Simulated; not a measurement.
# SnBiO2: the cost of one run

Computed with an electronic-structure code (DFT PBE, scalar-relativistic, plane waves, PAW, unless a step's input says otherwise).

### 1 The system as given

Symmetry: P-6m2, No. 187, hexagonal system. The conventional cell has a = 3.190 Å, b = 3.190 Å, c = 8.081 Å, α = 90.00°, β = 90.00°, γ = 120.00°. Sn (site symmetry -6m2) is surrounded by 6 O at 3.11 Å and 6 Sn at 3.19 Å. Bi (site symmetry -6m2) is surrounded by 6 O at 2.40 Å. O (site symmetry 3m) is surrounded by 3 Bi at 2.40 Å and 3 Sn at 3.11 Å.

Structure file:

```
Sn Bi O
1.0
     3.19001    0.00000    0.00000
    -1.59500    2.76263    0.00000
     0.00000    0.00000    8.08069
Sn Bi O
1 1 2
Direct
  0.00000 0.00000 0.50000
  0.00000 0.00000 0.00000
  0.66667 0.33333 0.18978
  0.66667 0.33333 0.81022
```

A structure generator made this guess: species swapped into a database cell of TaInSe2 (P-6m2, No. 187), with Bi on the Ta sites, Sn on the In sites and O on the Se sites. Its size is a rough estimate.

### 2 The guess as it stands, on a coarse mesh

input.yaml reads:

```yaml
crystal:
  lattice:
    - [3.19000822, 0.0, 0.0]
    - [-1.59500411, 2.76262815, 0.0]
    - [0.0, 0.0, 8.08069077]
  atoms:
    - { symbol: Sn, position: [0.0, 0.0, 0.5] }
    - { symbol: Bi, position: [0.0, 0.0, 0.0] }
    - { symbol: O, position: [0.66666667, 0.33333333, 0.18978138] }
    - { symbol: O, position: [0.66666667, 0.33333333, 0.81021862] }
basis:
  ecutwfc: 420
kpoints:
  mp_grid: { grid: [6, 6, 2] }
hamiltonian:
  xc: pbe
scf:
  occupations: { method: gaussian, width: 0.1 }
  lower_state_search: "off"
output:
  forces: true
  stress: true
  eigenvalues: true
```

Run with:

```
$ dft run input.yaml --threads 1 --pin off --max-ram 2560MiB --backend cpu --events-out ev --progress --plain --runs-dir out
```

Q: Estimate wall time and peak memory on 1 thread of Intel Xeon 6975P-C (Granite Rapids), shared host.

About 1.5 s, with a peak of 0.37 GiB.
